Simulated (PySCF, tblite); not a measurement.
# CBrF₃: geometry, vibrations

Aim: compute the geometry, vibrations of CBrF₃ (`FC(F)(F)Br`).

Computed with tblite 0.8.0 and PySCF 2.14.0 and routines of our own; the level stands in each step. Atoms count from 0.

### 1 The starting structure

5 atoms, charge 0, multiplicity 1; geometry from: start built from the parent or by distance geometry.

### 2 Geometry optimisation with GFN2-xTB

The job: settings as JSON, then the geometry in Å.

```
{"job": {"kind": "relax", "xc": "GFN2-xTB", "basis": "xTB"}, "charge": 0, "multiplicity": 1}
F     -0.576500    -0.633100    -1.133700
C     -0.120700    -0.013700    -0.019300
F     -0.605400    -0.618800     1.139200
F     -0.505600     1.322100    -0.036400
Br     1.825500    -0.050800     0.015800
```

Started as:

```
$ OMP_NUM_THREADS=1 python redox_run.py task.json out
```

This one command runs all jobs of the session in turn.

What it wrote:

```text
step      E/eV     max force
  0    -555.15932    2.641
  1    -555.35413    1.417
  2    -555.40838    0.800
  3    -555.41765    0.335
  4    -555.42101    0.104
  5    -555.42187    0.079
  6    -555.42208    0.056
  7    -555.42227    0.023
  8    -555.42232    0.018
  9    -555.42233    0.016
 10    -555.42235    0.013
 11    -555.42236    0.008
```

Hardware: 1 thread of Intel Xeon 6975P-C, shared host.

Relaxation path:

```
step  energy from step 0 (eV)  largest force (eV/Å)
   0                   0.0000                2.6410
   1                  -0.1948                1.4169
   2                  -0.2491                0.7997
   3                  -0.2583                0.3349
   4                  -0.2617                0.1039
   5                  -0.2626                0.0788
   6                  -0.2628                0.0564
   7                  -0.2630                0.0234
   8                  -0.2630                0.0177
   9                  -0.2630                0.0156
  10                  -0.2630                0.0132
  11                  -0.2630                0.0082
```

Distances of close pairs at the start and the end, largest changes first:

```
  bond  before (Å)  after (Å)  change (Å)
 C1–F2       1.394      1.319      -0.075
 C1–F3       1.390      1.319      -0.071
 F0–C1       1.354      1.319      -0.035
C1–Br4       1.947      1.940      -0.007
```

The final coordinates are the input of the step that follows.

### 3 Vibrational analysis with GFN2-xTB

The job: settings as JSON, then the geometry in Å.

```
{"job": {"kind": "ir", "xc": "GFN2-xTB", "basis": "xTB"}, "charge": 0, "multiplicity": 1}
F     -0.574790    -0.612305    -1.078166
C     -0.112999     0.005052    -0.008369
F     -0.599433    -0.583614     1.066854
F     -0.521369     1.258889    -0.029802
Br     1.825834    -0.062316     0.015113
```

What it wrote:

```text
mode    cm-1     km/mol
  1     268.7      1.01
  2     269.0      1.01
  3     292.7     32.90
  4     479.0     17.79
  5     479.1     17.78
  6     654.6     56.67
  7     990.2    293.16
  8    1119.7    324.99
  9    1120.2    325.53
ZPE 33.932  H(298)-E 49.224  G(298)-E -41.052 kJ/mol  S 302.78 J/(mol K)
```

Hardware: 1 thread of Intel Xeon 6975P-C, shared host.

Which atoms move in the most intense modes:

```
cm⁻¹  km/mol                                atoms
 269     1.0                     F0 48 %, F2 31 %
 293    32.9  Br4 46 %, F3 17 %, F2 17 %, F0 16 %
 479    17.8   F3 34 %, F2 27 %, F0 27 %, C1 11 %
 479    17.8   F0 32 %, F2 32 %, F3 25 %, C1 11 %
 655    56.7   C1 35 %, F0 21 %, F2 21 %, F3 21 %
 990   293.2   C1 53 %, F3 16 %, F2 16 %, F0 16 %
1120   325.0            C1 72 %, F3 15 %, F2 13 %
1120   325.5                     C1 72 %, F0 19 %
```

### 4 Optimising the geometry at PBE0-D3(BJ)/def2-SVP

The job: settings as JSON, then the geometry in Å.

```
{"job": {"xc": "PBE0", "basis": "def2-SVP", "d3": "d3bj", "grid": 1, "kind": "geom"}, "charge": 0, "multiplicity": 1}
F     -0.574790    -0.612305    -1.078166
C     -0.112999     0.005052    -0.008369
F     -0.599433    -0.583614     1.066854
F     -0.521369     1.258889    -0.029802
Br     1.825834    -0.062316     0.015113
```

What it wrote:

```text
step   0  E = -2910.59917094  max force = 0.003626
step   1  E = -2910.59920145  max force = 0.001317
step   2  E = -2910.59921309  max force = 0.000365
optimisation converged
```

Wall time 5.7 s (1 thread of Intel Xeon 6975P-C, shared host); peak memory 0.37 GiB.

Along the way:

```
step  energy from step 0 (eV)  largest force component (eV/Å)
   0                   0.0000                          0.1865
   1                  -0.0008                          0.0677
   2                  -0.0011                          0.0188
```

Distances of close pairs at the start and the end, largest changes first:

```
  bond  before (Å)  after (Å)  change (Å)
C1–Br4       1.940      1.931      -0.009
 C1–F3       1.319      1.317      -0.002
 C1–F2       1.319      1.317      -0.001
 F0–C1       1.319      1.318      -0.001
```

The final coordinates are the input of the step that follows.

```
                         at the end point                value
  point group (found at 0.08 Å tolerance)                  C3v
rotational constants (GHz, main isotopes)  5.787, 2.097, 2.097
                        dipole moment (D)                 0.30
```

### 5 Harmonic vibrations (CBrF₃): PBE0-D3(BJ)/def2-SVP

The job: settings as JSON, then the geometry in Å.

```
{"job": {"xc": "PBE0", "basis": "def2-SVP", "d3": "d3bj", "grid": 2, "kind": "hessian"}, "charge": 0, "multiplicity": 1}
F     -0.569788    -0.611515    -1.079211
C     -0.112055     0.004737    -0.008374
F     -0.595871    -0.587594     1.064391
F     -0.522703     1.256287    -0.026904
Br     1.817660    -0.056209     0.015727
```

What it wrote:

```text
coarse grid: 28416 points
cycle   1  E = -2910.4323209025  dE = -1.935e-01  |g| = 9.450e-01  |ddm| = 2.383e+00
cycle   2  E = -2910.2130658990  dE =  2.193e-01  |g| = 1.492e+00  |ddm| = 1.597e+00
cycle   3  E = -2910.5989288098  dE = -3.859e-01  |g| = 3.994e-02  |ddm| = 1.005e+00
cycle   4  E = -2910.5990676376  dE = -1.388e-04  |g| = 2.562e-02  |ddm| = 5.827e-02
cycle   5  E = -2910.5992062729  dE = -1.386e-04  |g| = 5.789e-03  |ddm| = 3.203e-02
cycle   6  E = -2910.5992130356  dE = -6.763e-06  |g| = 4.917e-04  |ddm| = 5.828e-03
final grid: 59096 points
cycle   7  E = -2910.5991552953  dE = -3.016e-08  |g| = 3.439e-04  |ddm| = 7.735e-04
cycle   8  E = -2910.5991552886  dE =  6.629e-09  |g| = 4.066e-04  |ddm| = 5.334e-04
cycle   9  E = -2910.5991553182  dE = -2.955e-08  |g| = 5.682e-05  |ddm| = 2.926e-04
cycle  10  E = -2910.5991553188  dE = -6.389e-10  |g| = 3.787e-06  |ddm| = 4.624e-05
cycle  11  E = -2910.5991553188  dE = -1.364e-12  |g| = 1.737e-06  |ddm| = 5.616e-06
converged SCF energy = -2910.5991553188

mode    cm-1
  1     309.0
  2     309.3
  3     354.0
  4     562.6
  5     562.8
  6     783.4
  7    1122.9
  8    1291.1
  9    1291.8
ZPE 39.398  H(298)-E 53.692  G(298)-E -34.792 kJ/mol  S 296.78 J/(mol K)
```

Run time: 40 s. Hardware: 1 thread of Intel Xeon 6975P-C, shared host; peak memory 1.2 GiB.

Zero-point energy 39.40 kJ/mol (xTB gave 33.93).

### 6 What came out

| quantity | value |
| --- | --- |
| strongest single infrared mode (GFN2-xTB) | 1120 cm⁻¹, 326 km/mol |
| zero-point energy (GFN2-xTB) | 8.1 kcal/mol |
| point group | C3v |
| rotational constants (main isotopes) | 5.79, 2.10, 2.10 GHz |

**Reading.** No mode is imaginary among the 9: a minimum at this level. Unscaled tight-binding wavenumbers are off by several per cent, some by more. Its intensities can rank the bands wrongly. With PBE0/def2-SVP, its start was all but relaxed already: 2 steps gained 1.1 meV.
